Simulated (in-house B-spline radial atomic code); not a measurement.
# Ds⁴⁵⁺: excited configurations

Aim: the energies of several excited configurations of Ds⁴⁵⁺ above a reference configuration, each from its own self-consistent run.

The numbers are computed with in-house B-spline radial atomic code version 1 (Dirac-Hartree-Fock, average of configuration, Fermi nucleus, basis-set limit), except any that are marked as measured or tabulated.

### 1 The system

* element: darmstadtium (Z = 110)
* charge: +45
* electrons: 65
* configuration: [Kr] 4d10 4f14 5s2 5p3
* Hamiltonian: Dirac-Coulomb
* nucleus: Fermi, rms radius 6.052 fm

Outer shells as boxes (Hund's rule):

[Kr] 4d10 4f14 5s2 5p3
```
[Kr] core
4d [↑↓][↑↓][↑↓][↑↓][↑↓]
4f [↑↓][↑↓][↑↓][↑↓][↑↓][↑↓][↑↓]
5s [↑↓]
5p [↑ ][↑ ][↑ ]
```

The boxes draw the filling by Hund's rule, which heavy ions in jj coupling don't follow; these runs average over all states of the configuration.

The configuration is taken from the isoelectronic series, and need not be the lowest at this charge.

Input settings:

```ini
Z = 110
electrons = 65.0
configuration = [Kr] 4d10 4f14 5s2 5p3
hamiltonian = dirac
method = hf
spin_polarised = False
nucleus = fermi
rms_radius = 6.0522139476378785
mass_number = 282
atomic_mass = 282.166174
speed_of_light = 137.035999084
```

The reference is known from an earlier run: -43933.274166 hartree in all. Up to eight levels, counted from the top:

| orbital | occupation | energy (eV) | <r> (bohr) |
| --- | --- | --- | --- |
| 4p3/2 | 4 | -3542.73 | 0.2697 |
| 4d3/2 | 4 | -3170.23 | 0.2603 |
| 4d5/2 | 6 | -3052.76 | 0.2708 |
| 4f5/2 | 6 | -2572.24 | 0.2484 |
| 4f7/2 | 8 | -2537.63 | 0.2532 |
| 5s1/2 | 2 | -2198.21 | 0.4399 |
| 5p1/2 | 1 | -2087.72 | 0.4428 |
| 5p3/2 | 2 | -1846.89 | 0.5001 |

### 2 Run with [Kr] 4d10 4f14 5s2 5p2 5g1

Settings: those of step 1 with these lines changed.

```diff
@@ -2,3 +2,3 @@
 electrons = 65.0
-configuration = [Kr] 4d10 4f14 5s2 5p3
+configuration = [Kr] 4d10 4f14 5s2 5p2 5g1
 hamiltonian = dirac
```

From the run's result record (rounded, not every field):

```text
{
  "status": "converged",
  "iterations": 9,
  "energy [hartree]": {"total": -43907.6022537, "kinetic": 61733.5572419, "nuclear": -116399.724791, "coulomb": 11338.1960443, "exact_exchange": -579.63074938},
  "breit [hartree]": {"gaunt": 81.49789, "retardation": -8.236549, "frequency_dependence": -2.338724},
  "qed [hartree]": {"self_energy": 78.58283, "uehling": -27.07309, "wichmann_kroll": 1.693038},
  "recoil [hartree]": 0.04287544,
  "total_with_corrections [hartree]": -43783.4339864,
  "orbitals [hartree, bohr; first row names the columns]": [
    ["name", "occ", "eps", "<r>"],
    ["1s1/2", 2.0, -6797.9851, 0.010167],
    ["2s1/2", 2.0, -1427.776, 0.041693],
    ["2p1/2", 2.0, -1389.0962, 0.032575],
    ["2p3/2", 4.0, -1029.0177, 0.045556],
    ["3s1/2", 2.0, -429.30833, 0.11],
    ["3p1/2", 2.0, -411.0383, 0.10196],
    ["3p3/2", 4.0, -323.30406, 0.12483],
    ["3d3/2", 4.0, -295.42579, 0.1066],
    ["3d5/2", 6.0, -280.12857, 0.1129],
    ["4s1/2", 2.0, -164.83981, 0.23448],
    ["4p1/2", 2.0, -155.95957, 0.2303],
    ["4p3/2", 4.0, -130.29876, 0.26955],
    ["4d3/2", 4.0, -116.6386, 0.26012],
    ["4d5/2", 6.0, -112.3169, 0.27066],
    ["4f5/2", 6.0, -94.683905, 0.2482],
    ["4f7/2", 8.0, -93.409539, 0.25306],
    ["5s1/2", 2.0, -80.693479, 0.43952],
    ["5p1/2", 0.66667, -76.750493, 0.44249],
    ["5p3/2", 1.3333, -67.908179, 0.49984],
    ["5g7/2", 0.44444, -45.178501, 0.52491],
    ["5g9/2", 0.55556, -45.108588, 0.52684]
  ],
  "sum_r [bohr^k]": {"-1": 1058.919, "1": 12.93041, "2": 3.942588},
  "energy_minus_base [hartree]": 25.6719122,
  "energy_minus_base_with_corrections [hartree]": 25.5561078
}
```

Wall time 0.76 s (1 thread, shared host).

energy_minus_base is the energy less that of the reference run.

Radial density 4πr²n(r) and radial functions P(r) = rR(r):

| r (bohr) | 4πr²n | 5p3/2 | 5g9/2 |
| --- | --- | --- | --- |
| 0.00106 | 69.55 | 0.0084 | 0.0000 |
| 0.00157 | 100.6 | 0.0168 | 0.0000 |
| 0.00233 | 137.5 | 0.0332 | 0.0000 |
| 0.00345 | 172.8 | 0.0638 | 0.0000 |
| 0.00511 | 194.3 | 0.1190 | 0.0000 |
| 0.00757 | 190.3 | 0.2113 | 0.0000 |
| 0.0112 | 169.3 | 0.3473 | 0.0000 |
| 0.0166 | 168.7 | 0.5059 | 0.0000 |
| 0.0246 | 206.5 | 0.5919 | 0.0003 |
| 0.0364 | 216.0 | 0.4206 | 0.0014 |
| 0.0539 | 180.8 | -0.1402 | 0.0072 |
| 0.0798 | 212.3 | -0.7482 | 0.0320 |
| 0.118 | 191.6 | -0.4698 | 0.1201 |
| 0.175 | 148.7 | 0.7806 | 0.3684 |
| 0.259 | 150.6 | 0.8234 | 0.8586 |
| 0.384 | 56.76 | -1.0880 | 1.4243 |
| 0.568 | 13.00 | -1.6377 | 1.4354 |
| 0.841 | 0.9269 | -0.4801 | 0.6627 |
| 1.25 | 0.008746 | -0.0244 | 0.0888 |
| 1.84 | 4.260e-06 | -0.0001 | 0.0021 |

Clear maxima of the radial density (full grid of the record): 0.0062, 0.030, 0.097, 0.21 bohr.

X-ray form factor of the spherical density:

| sinθ/λ (1/Å) | f (electrons) |
| --- | --- |
| 0 | 65.000 |
| 0.1 | 64.711 |
| 0.2 | 63.857 |
| 0.3 | 62.478 |
| 0.4 | 60.639 |
| 0.6 | 55.903 |
| 0.8 | 50.346 |
| 1 | 44.608 |
| 1.4 | 34.243 |
| 1.8 | 26.398 |
| 2.5 | 18.206 |
| 4 | 11.737 |
| 6 | 7.093 |

### 3 [Kr] 4d10 4f14 5s2 5p2 8s1

Settings: those of step 2 with these lines changed.

```diff
@@ -2,3 +2,3 @@
 electrons = 65.0
-configuration = [Kr] 4d10 4f14 5s2 5p2 5g1
+configuration = [Kr] 4d10 4f14 5s2 5p2 8s1
 hamiltonian = dirac
```

Main fields:

```text
{
  "status": "converged",
  "iterations": 9,
  "energy [hartree]": {"total": -43886.2147066, "kinetic": 61718.7425195, "nuclear": -116292.28171, "coulomb": 11266.377382, "exact_exchange": -579.052898251},
  "breit [hartree]": {"gaunt": 81.51507, "retardation": -8.2377, "frequency_dependence": -2.338597},
  "qed [hartree]": {"self_energy": 78.60451, "uehling": -27.08103, "wichmann_kroll": 1.693488},
  "recoil [hartree]": 0.04289768,
  "total_with_corrections [hartree]": -43762.0160712,
  "orbitals [hartree, bohr; first row names the columns]": [
    ["name", "occ", "eps", "<r>"],
    ["1s1/2", 2.0, -6799.0259, 0.010167],
    ["2s1/2", 2.0, -1428.8599, 0.041693],
    ["2p1/2", 2.0, -1390.1666, 0.032576],
    ["2p3/2", 4.0, -1030.1015, 0.045556],
    ["3s1/2", 2.0, -430.4407, 0.11],
    ["3p1/2", 2.0, -412.16098, 0.10196],
    ["3p3/2", 4.0, -324.43995, 0.12484],
    ["3d3/2", 4.0, -296.55079, 0.10661],
    ["3d5/2", 6.0, -281.25735, 0.11291],
    ["4s1/2", 2.0, -166.00249, 0.23442],
    ["4p1/2", 2.0, -157.11522, 0.23025],
    ["4p3/2", 4.0, -131.43957, 0.26942],
    ["4d3/2", 4.0, -117.77548, 0.25996],
    ["4d5/2", 6.0, -113.44894, 0.27046],
    ["4f5/2", 6.0, -95.817098, 0.24795],
    ["4f7/2", 8.0, -94.541452, 0.2528],
    ["5s1/2", 2.0, -81.676628, 0.43833],
    ["5p1/2", 0.66667, -77.720828, 0.44121],
    ["5p3/2", 1.3333, -68.802283, 0.49797],
    ["8s1/2", 1.0, -23.742134, 1.4587]
  ],
  "sum_r [bohr^k]": {"-1": 1057.943, "1": 13.85144, "2": 5.99271},
  "energy_minus_base [hartree]": 47.0594593,
  "energy_minus_base_with_corrections [hartree]": 46.974023
}
```

Run time: 0.63 s. Hardware: 1 thread, shared host.

### 4 [Kr] 4d10 4f14 5s2 5p2 9g1

Settings: those of step 3 with these lines changed.

```diff
@@ -2,3 +2,3 @@
 electrons = 65.0
-configuration = [Kr] 4d10 4f14 5s2 5p2 8s1
+configuration = [Kr] 4d10 4f14 5s2 5p2 9g1
 hamiltonian = dirac
```

Main fields:

```text
{
  "status": "converged",
  "iterations": 9,
  "energy [hartree]": {"total": -43876.1272559, "kinetic": 61703.031067, "nuclear": -116249.236343, "coulomb": 11249.0551395, "exact_exchange": -578.977119287},
  "breit [hartree]": {"gaunt": 81.49697, "retardation": -8.235339, "frequency_dependence": -2.338965},
  "qed [hartree]": {"self_energy": 78.58554, "uehling": -27.0739, "wichmann_kroll": 1.693086},
  "recoil [hartree]": 0.04287844,
  "total_with_corrections [hartree]": -43751.9569834,
  "orbitals [hartree, bohr; first row names the columns]": [
    ["name", "occ", "eps", "<r>"],
    ["1s1/2", 2.0, -6799.3608, 0.010167],
    ["2s1/2", 2.0, -1429.1622, 0.041693],
    ["2p1/2", 2.0, -1390.4795, 0.032576],
    ["2p3/2", 4.0, -1030.4052, 0.045556],
    ["3s1/2", 2.0, -430.71485, 0.11],
    ["3p1/2", 2.0, -412.44219, 0.10196],
    ["3p3/2", 4.0, -324.71441, 0.12484],
    ["3d3/2", 4.0, -296.83094, 0.10661],
    ["3d5/2", 6.0, -281.53559, 0.1129],
    ["4s1/2", 2.0, -166.25371, 0.23442],
    ["4p1/2", 2.0, -157.37194, 0.23024],
    ["4p3/2", 4.0, -131.69294, 0.2694],
    ["4d3/2", 4.0, -118.03132, 0.25994],
    ["4d5/2", 6.0, -113.70386, 0.27044],
    ["4f5/2", 6.0, -96.074421, 0.24792],
    ["4f7/2", 8.0, -94.798269, 0.25276],
    ["5s1/2", 2.0, -81.913228, 0.43833],
    ["5p1/2", 0.66667, -77.962781, 0.44115],
    ["5p3/2", 1.3333, -69.04055, 0.49787],
    ["9g7/2", 0.44444, -13.664641, 2.3008],
    ["9g9/2", 0.55556, -13.646331, 2.3045]
  ],
  "sum_r [bohr^k]": {"-1": 1057.551, "1": 14.69465, "2": 9.621619},
  "energy_minus_base [hartree]": 57.14691,
  "energy_minus_base_with_corrections [hartree]": 57.0331108
}
```

Run time: 0.81 s. Hardware: 1 thread, shared host.

### 5 [Kr] 4d9 4f14 5s2 5p3 5d1

Settings: those of step 4 with these lines changed.

```diff
@@ -2,3 +2,3 @@
 electrons = 65.0
-configuration = [Kr] 4d10 4f14 5s2 5p2 9g1
+configuration = [Kr] 4d9 4f14 5s2 5p3 5d1
 hamiltonian = dirac
```

Main fields:

```text
{
  "status": "converged",
  "iterations": 9,
  "energy [hartree]": {"total": -43880.6898605, "kinetic": 61721.5671357, "nuclear": -116303.323689, "coulomb": 11275.7537573, "exact_exchange": -574.687064033},
  "breit [hartree]": {"gaunt": 81.51784, "retardation": -8.240119, "frequency_dependence": -2.344972},
  "qed [hartree]": {"self_energy": 78.6115, "uehling": -27.08014, "wichmann_kroll": 1.693557},
  "recoil [hartree]": 0.04289835,
  "total_with_corrections [hartree]": -43756.4893068,
  "orbitals [hartree, bohr; first row names the columns]": [
    ["name", "occ", "eps", "<r>"],
    ["1s1/2", 2.0, -6798.9626, 0.010168],
    ["2s1/2", 2.0, -1428.9011, 0.041693],
    ["2p1/2", 2.0, -1390.2047, 0.032576],
    ["2p3/2", 4.0, -1030.1487, 0.045555],
    ["3s1/2", 2.0, -430.39557, 0.10998],
    ["3p1/2", 2.0, -412.13568, 0.10194],
    ["3p3/2", 4.0, -324.38215, 0.1248],
    ["3d3/2", 4.0, -296.50026, 0.10669],
    ["3d5/2", 6.0, -281.19829, 0.11299],
    ["4s1/2", 2.0, -165.68926, 0.23412],
    ["4p1/2", 2.0, -156.78543, 0.2299],
    ["4p3/2", 4.0, -131.02013, 0.26902],
    ["4d3/2", 3.6, -117.47799, 0.25934],
    ["4d5/2", 5.4, -113.13353, 0.26974],
    ["4f5/2", 6.0, -95.492041, 0.24723],
    ["4f7/2", 8.0, -94.209565, 0.25201],
    ["5s1/2", 2.0, -81.289499, 0.43828],
    ["5p1/2", 1.0, -77.243504, 0.44103],
    ["5p3/2", 2.0, -68.301881, 0.49787],
    ["5d3/2", 0.4, -62.089186, 0.50587],
    ["5d5/2", 0.6, -60.578921, 0.51991]
  ],
  "sum_r [bohr^k]": {"-1": 1058.043, "1": 13.1002, "2": 4.088272},
  "energy_minus_base [hartree]": 52.5843054,
  "energy_minus_base_with_corrections [hartree]": 52.5007874
}
```

It took 0.68 s on 1 thread, shared host.

### 6 Run with [Kr] 4d9 4f14 5s2 5p3 5g1

Settings: those of step 5 with these lines changed.

```diff
@@ -2,3 +2,3 @@
 electrons = 65.0
-configuration = [Kr] 4d9 4f14 5s2 5p3 5d1
+configuration = [Kr] 4d9 4f14 5s2 5p3 5g1
 hamiltonian = dirac
```

Main fields:

```text
{
  "status": "converged",
  "iterations": 9,
  "energy [hartree]": {"total": -43864.9172664, "kinetic": 61704.3361073, "nuclear": -116262.788494, "coulomb": 11267.7532484, "exact_exchange": -574.218128252},
  "breit [hartree]": {"gaunt": 81.46408, "retardation": -8.231785, "frequency_dependence": -2.344777},
  "qed [hartree]": {"self_energy": 78.61254, "uehling": -27.08128, "wichmann_kroll": 1.693627},
  "recoil [hartree]": 0.04287512,
  "total_with_corrections [hartree]": -43740.7619919,
  "orbitals [hartree, bohr; first row names the columns]": [
    ["name", "occ", "eps", "<r>"],
    ["1s1/2", 2.0, -6799.3418, 0.010168],
    ["2s1/2", 2.0, -1429.2461, 0.041691],
    ["2p1/2", 2.0, -1390.5624, 0.032574],
    ["2p3/2", 4.0, -1030.4828, 0.045552],
    ["3s1/2", 2.0, -430.59212, 0.10997],
    ["3p1/2", 2.0, -412.34743, 0.10192],
    ["3p3/2", 4.0, -324.55157, 0.12477],
    ["3d3/2", 4.0, -296.70133, 0.10666],
    ["3d5/2", 6.0, -281.38715, 0.11296],
    ["4s1/2", 2.0, -165.72002, 0.23406],
    ["4p1/2", 2.0, -156.81933, 0.22983],
    ["4p3/2", 4.0, -131.03636, 0.26893],
    ["4d3/2", 3.6, -117.49638, 0.25926],
    ["4d5/2", 5.4, -113.14723, 0.26966],
    ["4f5/2", 6.0, -95.535188, 0.24709],
    ["4f7/2", 8.0, -94.249671, 0.25188],
    ["5s1/2", 2.0, -81.238749, 0.43816],
    ["5p1/2", 1.0, -77.176106, 0.44088],
    ["5p3/2", 2.0, -68.231715, 0.49791],
    ["5g7/2", 0.44444, -45.446975, 0.52031],
    ["5g9/2", 0.55556, -45.371456, 0.52234]
  ],
  "sum_r [bohr^k]": {"-1": 1057.674, "1": 13.10333, "2": 4.089955},
  "energy_minus_base [hartree]": 68.3568995,
  "energy_minus_base_with_corrections [hartree]": 68.2281023
}
```

Run time: 0.75 s. Hardware: 1 thread, shared host.

### 7 Energies above the reference

| net move | configuration | energy above the reference (eV) | with Breit, QED, recoil (eV) | largest <r> (bohr) |
| --- | --- | --- | --- | --- |
| 5p → 5g | [Kr] 4d10 4f14 5s2 5p2 5g1 | 698.57 | 695.42 | 0.527 |
| 5p → 8s | [Kr] 4d10 4f14 5s2 5p2 8s1 | 1280.55 | 1278.23 | 1.46 |
| 4d → 5d | [Kr] 4d9 4f14 5s2 5p3 5d1 | 1430.89 | 1428.62 | 0.520 |
| 5p → 9g | [Kr] 4d10 4f14 5s2 5p2 9g1 | 1555.05 | 1551.95 | 2.30 |
| 4d → 5g | [Kr] 4d9 4f14 5s2 5p3 5g1 | 1860.09 | 1856.58 | 0.522 |

Quantum defects of the promoted electron, δ = n − ζ/√(−2ε) with ζ = 46 and ε its orbital energy in hartree:

| promotion | δ |
| --- | --- |
| 5p → 8s | 1.325 |
| 5p → 9g | 0.198 |

The lowest of them is 5p → 5g at 698.57 eV and the highest 4d → 5g at 1860.09 eV. Two partly filled shells share a symmetry and can mix in the average, which may lower the energy, for: 4d → 5d. These are averages over configurations, without correlation, not spectroscopic levels.
